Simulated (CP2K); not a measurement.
**SiH4SeSO2 (SMILES O[Si](O)(S)[SeH]) at PM6**

Aim: the vertical ionisation energy of SiH4SeSO2 at PM6, from 2 runs. 

The calculation is run with CP2K 2026.2.

3 further runs of the same task are left out: 2 that didn't finish, 1 set aside as unsound or not needed.

## Step 1: The molecule

SiH4SeSO2 has 9 atoms, charge 0, and is taken as a singlet. As SMILES, `O[Si](O)(S)[SeH]`. The shape comes from a force field and isn't a relaxed structure. This is one conformer, not always the lowest.

Bond lengths: O1–Si2 1.676 Å, Si2–O3 1.686 Å, Si2–S4 2.105 Å, Si2–Se5 2.264 Å, O1–H6 1.044 Å, O3–H7 0.996 Å, S4–H8 1.443 Å, Se5–H9 1.511 Å. Angles: O1–Si2–O3 107.6°, O1–Si2–S4 110.0°, O1–Si2–Se5 111.0°, O3–Si2–S4 107.8°, O3–Si2–Se5 109.6°, S4–Si2–Se5 110.6°, Si2–O1–H6 105.2°, Si2–O3–H7 108.5°, Si2–S4–H8 90.7°, Si2–Se5–H9 92.8°.

## Step 2: Energy and forces at PM6

run.inp reads:

```
&GLOBAL
  PROJECT run
  RUN_TYPE ENERGY_FORCE
  PRINT_LEVEL MEDIUM
&END GLOBAL

&FORCE_EVAL
  METHOD QUICKSTEP
  &DFT
    CHARGE 0
    MULTIPLICITY 1
    &QS
      METHOD PM6
      EPS_DEFAULT 1.0E-10
      &SE
        &COULOMB
          CUTOFF [angstrom] 50
          RC_RANGE [angstrom] 0
        &END COULOMB
        &EXCHANGE
          CUTOFF [angstrom] 50
          RC_RANGE [angstrom] 0
        &END EXCHANGE
      &END SE
    &END QS
    &POISSON
      PERIODIC NONE
      POISSON_SOLVER ANALYTIC
    &END POISSON
    &SCF
      SCF_GUESS ATOMIC
      EPS_SCF 1.0E-06
      MAX_SCF 150
      ADDED_MOS 2
      &DIAGONALIZATION
        ALGORITHM STANDARD
      &END DIAGONALIZATION
      &MIXING
        METHOD DIRECT_P_MIXING
        ALPHA 0.4
      &END MIXING
    &END SCF
    &PRINT
      &MOMENTS
        PERIODIC F
        REFERENCE COM
        MAX_MOMENT 1
      &END MOMENTS
      &MO ON
        ENERGIES T
        OCCUPATION_NUMBERS T
        NDIGITS 6
        &EACH
          QS_SCF 0
        &END EACH
        ADD_LAST NUMERIC
      &END MO
      &HIRSHFELD OFF
      &END HIRSHFELD
    &END PRINT
  &END DFT
  &SUBSYS
    &CELL
      ABC [angstrom] 20.3 19.1 19.2
      PERIODIC NONE
    &END CELL
    &COORD
      O      9.955400    10.720100     8.017850
      Si    10.268600     9.944100     9.469550
      O     11.942200     9.823800     9.633050
      S      9.484000     7.991400     9.427450
      Se     9.416200    11.108600    11.213350
      H      8.918100    10.834000     7.986650
      H     12.300700     9.323100     8.850850
      H      8.146200     8.514200     9.290950
      H      7.999300    10.975400    10.705450
    &END COORD
  &END SUBSYS
  &PRINT
    &FORCES ON
    &END FORCES
  &END PRINT
&END FORCE_EVAL
```

Command:

```
OMP_NUM_THREADS=1 cp2k.psmp run.inp > run.out
```

Output:

```text
CP2K| version string:                                       CP2K version 2026.2
[...]
 GLOBAL| Method name                                                        CP2K
[...]
 GLOBAL| Run type                                                   ENERGY_FORCE
[...]
                             - Atoms:                                          9
[...]
                             - Spherical basis functions:                     34
[...]
 Number of electrons:                                                         32
[...]
     1 P_Mix/Diag. 0.40E+00    0.0     0.87947665       -32.0995711722 -3.21E+01
[...]
    28 DIIS/Diag.  0.33E-06    0.0     0.00000059       -37.8310043832 -9.81E-13
  *** SCF run converged in    28 steps ***
  Core-core repulsion energy [eV]:                           1966.62223567255273
  Core Hamiltonian energy [eV]:                             -1671.71169060826787
  Two-electron integral energy [eV]:                        -2648.68905402774271
  Electronic energy [eV]:                                   -2996.05621762213968
  Total energy [eV]:                                        -1029.43398194958672
  Atomic reference energy [eV]:                              1022.82507383293239
  Heat of formation [kcal/mol]:                              -152.40505381575596
[...]
 SE_DIPOLE| Moment [Debye]          3.17033464       0.01958627       1.43596596
 SE_DIPOLE| Derivative [a.u.]       0.00000000       0.00000000       0.00000000
 ENERGY| Total FORCE_EVAL ( QS ) energy [hartree]            -37.831004383173529
 FORCES| Atomic forces [hartree/bohr]
 FORCES|   Atom     x               y               z               |f|
 FORCES|      1 -3.12503404E-02 -6.89184183E-03  1.07863673E-02   3.37702084E-02
 FORCES|      2  9.21575398E-03  1.41405618E-02  2.31134826E-02   2.86202496E-02
 FORCES|      3 -2.48649954E-02 -1.06475432E-02 -1.83533159E-02   3.26876488E-02
 FORCES|      4 -3.06211724E-02  7.97977542E-03 -9.86644222E-03   3.31463376E-02
 FORCES|      5 -5.62695121E-03  3.67305745E-03 -3.90446696E-03   7.77166605E-03
 FORCES|      6  2.34258522E-02  4.59808925E-03 -1.42978861E-02   2.78270107E-02
 FORCES|      7  1.31275079E-02  5.58948596E-03  8.64070665E-03   1.66803966E-02
 FORCES|      8  2.97908290E-02 -1.72683019E-02  2.24305330E-03   3.45067969E-02
 FORCES|      9  1.68035163E-02 -1.17328292E-03  1.63850135E-03   1.69239309E-02
 FORCES| Sum     8.46545056E-16  3.05311332E-16  2.98372438E-16
 FORCES| Total atomic force                                       9.48092640E-16
[...]
```

It took 0.48 s on 1 thread of Arm Neoverse N1, shared host; peak memory 0.14 GiB.

## Step 3: The doublet cation, same level

gas.inp reads:

```
&GLOBAL
    PROJECT_NAME gas
    RUN_TYPE ENERGY_FORCE
    PRINT_LEVEL MEDIUM
&END GLOBAL

&FORCE_EVAL
    METHOD Quickstep
    &DFT
        CHARGE 1
        MULTIPLICITY 2
        LSD T
        &QS
            METHOD PM6
            EPS_DEFAULT 1.0E-10
            &SE
                &COULOMB
                    CUTOFF [angstrom] 50
                    RC_RANGE [angstrom] 0
                &END COULOMB
                &EXCHANGE
                    CUTOFF [angstrom] 50
                    RC_RANGE [angstrom] 0
                &END EXCHANGE
            &END SE
        &END QS
        &POISSON
            PERIODIC NONE
            POISSON_SOLVER ANALYTIC
        &END POISSON
        &SCF
            SCF_GUESS ATOMIC
            EPS_SCF 1.0E-06
            MAX_SCF 100
            ADDED_MOS 2
            &DIAGONALIZATION
                ALGORITHM STANDARD
            &END DIAGONALIZATION
            &MIXING
                METHOD DIRECT_P_MIXING
                ALPHA 0.4
            &END MIXING
        &END SCF
        &PRINT
            &MOMENTS
                PERIODIC F
                REFERENCE COM
                MAX_MOMENT 1
            &END MOMENTS
            &MO ON
                ENERGIES T
                OCCUPATION_NUMBERS T
                NDIGITS 6
                &EACH
                    QS_SCF 0
                &END EACH
                ADD_LAST NUMERIC
            &END MO
            &HIRSHFELD OFF
            &END HIRSHFELD
        &END PRINT
    &END DFT
    &SUBSYS
        &CELL
            ABC 20.3 19.1 19.2
            PERIODIC NONE
        &END CELL
        &COORD
            O      9.955400    10.720100     8.017850
            Si    10.268600     9.944100     9.469550
            O     11.942200     9.823800     9.633050
            S      9.484000     7.991400     9.427450
            Se     9.416200    11.108600    11.213350
            H      8.918100    10.834000     7.986650
            H     12.300700     9.323100     8.850850
            H      8.146200     8.514200     9.290950
            H      7.999300    10.975400    10.705450
        &END COORD
    &END SUBSYS
    &PRINT
        &FORCES ON
        &END FORCES
    &END PRINT
&END FORCE_EVAL
```

Command:

```
OMP_NUM_THREADS=1 cp2k.psmp gas.inp > gas.out
```

Output:

```text
CP2K| version string:                                       CP2K version 2026.2
[...]
 GLOBAL| Method name                                                        CP2K
[...]
 GLOBAL| Run type                                                   ENERGY_FORCE
[...]
                             - Atoms:                                          9
[...]
                             - Spherical basis functions:                     34
[...]
 Number of electrons:                                                         16
[...]
     1 P_Mix/Diag. 0.40E+00    0.0     0.65650499       -31.7352527689 -3.17E+01
[...]
    29 DIIS/Diag.  0.15E-06    0.0     0.00000055       -37.5132612871 -1.42E-12
  *** SCF run converged in    29 steps ***
  Core-core repulsion energy [eV]:                           1966.62223567255273
  Core Hamiltonian energy [eV]:                             -1638.90363443790602
  Two-electron integral energy [eV]:                        -2697.01270766003199
  Electronic energy [eV]:                                   -2987.40998826792202
  Total energy [eV]:                                        -1020.78775259536951
  Atomic reference energy [eV]:                              1022.82507383293239
  Heat of formation [kcal/mol]:                                46.98174757011554
[...]
 SE_DIPOLE| Moment [Debye]          4.59107920      -0.81881101      -0.42140788
 SE_DIPOLE| Derivative [a.u.]       0.00000000       0.00000000       0.00000000
 ENERGY| Total FORCE_EVAL ( QS ) energy [hartree]            -37.513261287129950
 FORCES| Atomic forces [hartree/bohr]
 FORCES|   Atom     x               y               z               |f|
 FORCES|      1 -3.05864442E-02 -6.22113777E-03  2.61063686E-02   4.06912227E-02
 FORCES|      2  2.91894976E-02 -1.31044398E-02 -1.72228889E-02   3.63370474E-02
 FORCES|      3 -3.83326423E-02 -7.00550461E-03 -1.32282290E-02   4.11516051E-02
 FORCES|      4 -2.79457693E-02  2.41334708E-02  3.73407019E-05   3.69241362E-02
 FORCES|      5 -1.27575265E-02  1.20146122E-02  1.74251402E-02   2.47131726E-02
 FORCES|      6  2.03128944E-02  4.54941254E-03 -1.99967545E-02   2.88648753E-02
 FORCES|      7  1.76546082E-02  3.73590624E-03  5.03991327E-03   1.87361392E-02
 FORCES|      8  2.87115306E-02 -1.86686964E-02  9.87068253E-05   3.42473642E-02
 FORCES|      9  1.37538516E-02  5.66376778E-04  1.74040273E-03   1.38750935E-02
 FORCES| Sum    -3.88578059E-16 -6.83481050E-16  9.19403442E-16
 FORCES| Total atomic force                                       1.20972804E-15
[...]
```

Run time: 0.59 s. Hardware: 1 thread of Arm Neoverse N1, shared host; peak memory 0.14 GiB.

## Step 4: Results

Level: PM6.

| quantity | value |
| --- | --- |
| singlet SiH4SeSO2: total energy | -37.83100 Eh |
| singlet SiH4SeSO2: dipole moment | 3.48 D |
| singlet SiH4SeSO2: HOMO energy | -8.90 eV |
| singlet SiH4SeSO2: LUMO energy | -0.62 eV |
| singlet SiH4SeSO2: HOMO–LUMO gap | 8.27 eV |
| singlet SiH4SeSO2: heat of formation at this unrelaxed shape | -152.4 kcal/mol |
| singlet SiH4SeSO2: largest force on an atom | 1.774 eV/Å |
| doublet cation: total energy | -37.51326 Eh |
| doublet cation: HOMO energy (highest over α and β) | -13.62 eV |
| doublet cation: LUMO energy (lowest over α and β) | -8.38 eV |
| doublet cation: heat of formation at this unrelaxed shape | 47.0 kcal/mol |
| doublet cation: largest force on an atom | 2.116 eV/Å |
| vertical ionisation energy (to the doublet cation) | 8.646 eV |

In words: The vertical ionisation energy comes to 8.65 eV (834 kJ/mol). The largest force (singlet SiH4SeSO2) is 1.77 eV/Å: the shape isn't a stationary point for this species at this level.
